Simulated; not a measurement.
# Monolayer Hf2CF2 (M2XT2-hcp type, a generated structure): relaxation and tunnelling images, part 2 of 2

The task: relax monolayer Hf2CF2 (M2XT2-hcp type, a generated structure) and compute the vacuum tail of its states by energy, as an STM tip samples it.

DFT PBE+D3(BJ), scalar-relativistic, plane waves, PAW.

### Step 5. Densities by energy window

The windows are in eV from the zero of bias; a denser mesh resolves them.

Input file input.yaml:

```yaml
crystal:
  lattice:
    - [3.1778252819, 0.0, 0.0]
    - [-1.5889126409, 2.7520774229, 0.0]
    - [0.0, 0.0, 25.3803234412]
  atoms:
    - { symbol: Hf, position: [0.3333333333, 0.6666666667, 0.5504520448] }
    - { symbol: Hf, position: [0.6666666667, 0.3333333333, 0.4495479516] }
    - { symbol: C, position: [0.0, 0.0, 0.5000000004] }
    - { symbol: F, position: [0.0, 0.0, 0.6061662342] }
    - { symbol: F, position: [0.0, 0.0, 0.3938337713] }
basis:
  ecutwfc: 600.0
  fft_grid_basis: typed
kpoints:
  mp_grid: { grid: [30, 30, 1] }
hamiltonian:
  xc: pbe
  dispersion: d3bj
  pseudopotentials: { kind: paw }
scf:
  occupations: { method: gaussian, width: 0.05 }
output:
  forces: true
  eigenvalues: true
  band_densities:
    - { e_range: [-2.0, -1.0] }
    - { e_range: [-1.0, -0.5] }
    - { e_range: [-0.5, -0.25] }
    - { e_range: [-0.25, 0.0] }
    - { e_range: [0.0, 0.25] }
    - { e_range: [0.25, 0.5] }
    - { e_range: [0.5, 1.0] }
    - { e_range: [1.0, 1.5] }
  band_residual_tolerance: 1.0e-05
  write_potential: true
  elf: true
  write_density: true
  volumetric_format: npy
efield:
  axis: 3
  dipole_correction: true
  ramp_width: 0.04
checkpoint:
  read: start.run
  write: ck
  compress: false
  write_wavefunctions: false
  write_every: 100000
```

Launch:

```console
$ dft run input.yaml --threads 1 --pin off --max-ram 2211MiB --backend cpu --events-out ev --progress --plain --runs-dir out
```

The program printed (excerpt; [...] marks lines left out):

```text
Warning: RAYON_NUM_THREADS=1 ignored (pool sized by the plan → 1); use --threads N
[...]
Pseudopotentials: kind: paw
Pseudopotential: Hf, paw, valence charge 26, recommended cutoff 420 eV (normal), Hf.paw
Pseudopotential: C, paw, valence charge 4, recommended cutoff 420 eV (normal), C.paw
Pseudopotential: F, paw, valence charge 7, recommended cutoff 420 eV (normal), F.paw
Functional definition: PBE
[...]
Crystal: 5 atoms, lattice volume = 221.967 Å³
Basis set: ecut = 600 eV, 7409 PW (Γ), exchange–correlation on 54×54×432 points (8 copies of the dense FFT grid, shifted against one another)
Bands: 42, of which v1, the nominal top of the filled ones, is band 35 counted from 1 (34 counted from 0)
Symmetry: 6 space group operations
k-points: 91 of 900 (time reversal used)
[...]
SCF iter   1: F=—  HF=-33316.291727 eV  |F-HF|=—  |Δ(HF+E_count)|=         —  Δρ=3.03e-4  dr2=1.91e-4  ethr=3.66e-7  p=-0.000 e·Å  D=-9.67e-8 V/Å  ΔV_dip=0.00 eV  dr2_dipole=1.50e-12  V_vac-E_F(+/−)=3.96/3.96 eV  ⟨swp⟩=5.0  Hψ=27836  notcnv=0
[...]
WARN: The input density's exchange-correlation potential varies sharply where the density is thin. Do not read a vacuum level from v_tot or v_xc, or from such a field of the output density. On a cell that repeats whose density bears no net charge and no dipole along the vacuum's axis use [...]
--- Forces (eV/Å), atoms counted from 1 ---
  atom   1  Hf     0.00000000    -0.00000000     0.02590359
  atom   2  Hf    -0.00000000     0.00000000    -0.02587921
  atom   3  C      0.00000000     0.00000000     0.00003793
  atom   4  F      0.00000000    -0.00000000     0.01811191
  atom   5  F     -0.00000000     0.00000000    -0.01809771
[...]
--- Band table (eV; the first three rows and the last of 91) ---
[...]
--- Band densities, each state counted as filled ---
  window                                       electrons  max residual (eV)  cut levels
  e_range: [-2, -1]                             1.226667             3.1e-9           0
  e_range: [-1, -0.5]                           0.293333             3.3e-9           0
  e_range: [-0.5, -0.25]                        0.053333             3.1e-9           0
  e_range: [-0.25, 0]                           0.171111             3.4e-9           0
  e_range: [0, 0.25]                            0.253333             3.5e-6           0
  e_range: [0.25, 0.5]                          0.626667             3.5e-6           0
  e_range: [0.5, 1]                             0.764444             3.5e-6           0
  e_range: [1, 1.5]                             0.962222             3.4e-6           0
```

Wall time 3.6 min (1 thread of Arm Neoverse V1, shared host); peak memory 1.2 GiB.

This gives work function 3.96 eV.

band_densities.tsv:

```
# window	n_electrons	max_residual_ev	n_cut_levels
# fermi_ev = 2.248012
# range_zeros_ev = 2.248012
# range_zeros_ev: from where a range's energies are measured, in spin up and in spin down where the run solves two channels
e_range_-2_-1	1.226667	3.117e-9	0
e_range_-1_-0.5	0.293333	3.303e-9	0
e_range_-0.5_-0.25	0.053333	3.064e-9	0
e_range_-0.25_0	0.171111	3.403e-9	0
e_range_0_0.25	0.253333	3.495e-6	0
e_range_0.25_0.5	0.626667	3.508e-6	0
e_range_0.5_1	0.764444	3.486e-6	0
e_range_1_1.5	0.962222	3.435e-6	0
```

### Step 6. Simulated images

Simulated STM (Tersoff–Hamann, s-wave tip, no tip–sample forces).

Images at several biases, each described by its contrast.

```
   bias  height (Å)  bright/dark  brightest over
−1.00 V         3.5          1.1     top F atoms
−0.50 V         3.5          1.2     top F atoms
−0.25 V         3.5          1.2     top F atoms
+0.25 V         3.5          1.2     top F atoms
+0.50 V         3.5          1.2     top F atoms
+1.00 V         3.5          1.3     top F atoms
```

The slab has states at the Fermi level, though not all of them need reach the top face. Its work function (top face) is 3.96 eV.

Constant-current image at a set point of 9.6 × 10⁻⁷ e/Å³, bias −0.25 V (filled states), over one surface cell. Columns run along a, rows up along b; exposed atoms at F (0.00, 0.00), Hf (0.33, 0.67).

Ten even steps from ' ' (0.00 pm) to '@' (7.11 pm):
```
@@@@%%**++--::....::--++**%%@@@@
%%%%**++--::......::--++**%%%%@@
##**++--::..    ..::--++**##%%%%
**++--::..      ..::--++**######
==--::..        ..::--==++****++
--::..          ..::--====++====
::....        ....::----====----
::..............::::----------::
::::::::::::::::::::::::::::::::
------------------::::::::::----
==++++++++====----::::::::----==
**********++====--::::::--====++
##%%%%####**++==--::::--==++**##
%%@@%%%%##**==----::----==**##%%
@@@@@@%%##++==--::::--==++##%%@@
@@@@%%##**==--::::::--==**##%%@@
```

The brightest spots lie over the top F atoms; the darkest points are over the Hf atoms about 1.4 Å below the slab's top atoms. The corrugation is 7 pm at a mean tip height of 3.5 Å. So weak a contrast depends on the k-mesh and on the tip.

Constant-current image at a set point of 5.4 × 10⁻⁶ e/Å³, bias +0.25 V (empty states), over one surface cell. Columns run along a, rows up along b; exposed atoms at F (0.00, 0.00), Hf (0.33, 0.67).

Values in pm, 16 rows by 16 columns:
```
36.88 35.54 32.90 29.10 24.31 19.04 14.24 11.23 11.23 14.24 19.04 24.31 29.10 32.90 35.54 36.88
34.96 32.90 29.56 25.03 19.65 14.15  9.65  7.81  9.65 14.15 19.65 25.03 29.56 32.90 34.96 35.65
31.86 29.10 25.03 19.86 14.12  8.61  4.96  4.96  8.61 14.12 19.86 25.03 29.10 31.86 33.26 33.26
27.76 24.31 19.65 14.12  8.25  3.34  1.37  3.34  8.25 14.12 19.65 24.31 27.76 29.85 30.55 29.85
22.96 19.04 14.15  8.61  3.34  0.00  0.00  3.34  8.61 14.15 19.04 22.96 25.66 27.02 27.02 25.66
18.16 14.24  9.65  4.96  1.37  0.00  1.37  4.96  9.65 14.24 18.16 21.16 23.01 23.64 23.01 21.16
14.45 11.23  7.81  4.96  3.34  3.34  4.96  7.81 11.23 14.45 17.19 19.16 20.18 20.18 19.16 17.19
13.03 11.23  9.65  8.61  8.25  8.61  9.65 11.23 13.03 14.80 16.28 17.27 17.61 17.27 16.28 14.80
14.45 14.24 14.15 14.12 14.12 14.15 14.24 14.45 14.80 15.21 15.58 15.81 15.81 15.58 15.21 14.80
18.16 19.04 19.65 19.86 19.65 19.04 18.16 17.19 16.28 15.58 15.15 15.01 15.15 15.58 16.28 17.19
22.96 24.31 25.03 25.03 24.31 22.96 21.16 19.16 17.27 15.81 15.01 15.01 15.81 17.27 19.16 21.16
27.76 29.10 29.56 29.10 27.76 25.66 23.01 20.18 17.61 15.81 15.15 15.81 17.61 20.18 23.01 25.66
31.86 32.90 32.90 31.86 29.85 27.02 23.64 20.18 17.27 15.58 15.58 17.27 20.18 23.64 27.02 29.85
34.96 35.54 34.96 33.26 30.55 27.02 23.01 19.16 16.28 15.21 16.28 19.16 23.01 27.02 30.55 33.26
36.88 36.88 35.65 33.26 29.85 25.66 21.16 17.19 14.80 14.80 17.19 21.16 25.66 29.85 33.26 35.65
37.52 36.88 34.96 31.86 27.76 22.96 18.16 14.45 13.03 14.45 18.16 22.96 27.76 31.86 34.96 36.88
```

The brightest spots lie over the top F atoms; the darkest points are over the Hf atoms about 1.4 Å below the slab's top atoms. The corrugation is 38 pm at a mean tip height of 2.5 Å.

### Step 7. Decay, spin and depth

Decay of the current with height.

Near 4 Å the plane average falls as exp(−2.09 z/Å), a factor of 8.1 per ångström, which gives an apparent barrier of 4.2 eV (0.952 eV Å² times the slope squared). The vacuum level lies 3.96 eV above zero bias. The two are close, as expected where zone-centre states near the Fermi level carry the current.

Shares of each window's states by atomic plane (%), top plane first:

| window (eV) | states | 1 F | 2 Hf | 3 C | 4 Hf | 5 F |
| --- | --- | --- | --- | --- | --- | --- |
| -2 to -1 | 1.23 | 6 | 34 | 19 | 34 | 6 |
| -1 to -0.5 | 0.29 | 6 | 35 | 17 | 35 | 6 |
| -0.5 to -0.25 | 0.05 | 7 | 35 | 16 | 35 | 7 |
| -0.25 to +0 | 0.17 | 9 | 31 | 18 | 31 | 9 |
| +0 to +0.25 | 0.25 | 10 | 32 | 16 | 32 | 10 |
| +0.25 to +0.5 | 0.63 | 11 | 32 | 15 | 32 | 11 |
| +0.5 to +1 | 0.76 | 11 | 32 | 15 | 32 | 11 |
| +1 to +1.5 | 0.96 | 16 | 26 | 18 | 26 | 16 |

### Step 8. Summary of results

What follows sums up all 2 parts.

| quantity | value |
| --- | --- |
| work function, top face | 3.96 eV |
| gap of the slab on its mesh | none (metal) |
| corrugation at −0.25 V, tip 3.5 Å up | 7 pm |
| corrugation at +0.25 V, tip 2.5 Å up | 38 pm |

At −0.25 V the brightest spots lie over the top F atoms; the darkest points are over the Hf atoms about 1.4 Å below the slab's top atoms. At +0.25 V the brightest spots lie over the top F atoms; the darkest points are over the Hf atoms about 1.4 Å below the slab's top atoms. A real tip's own states and forces would change the contrast.
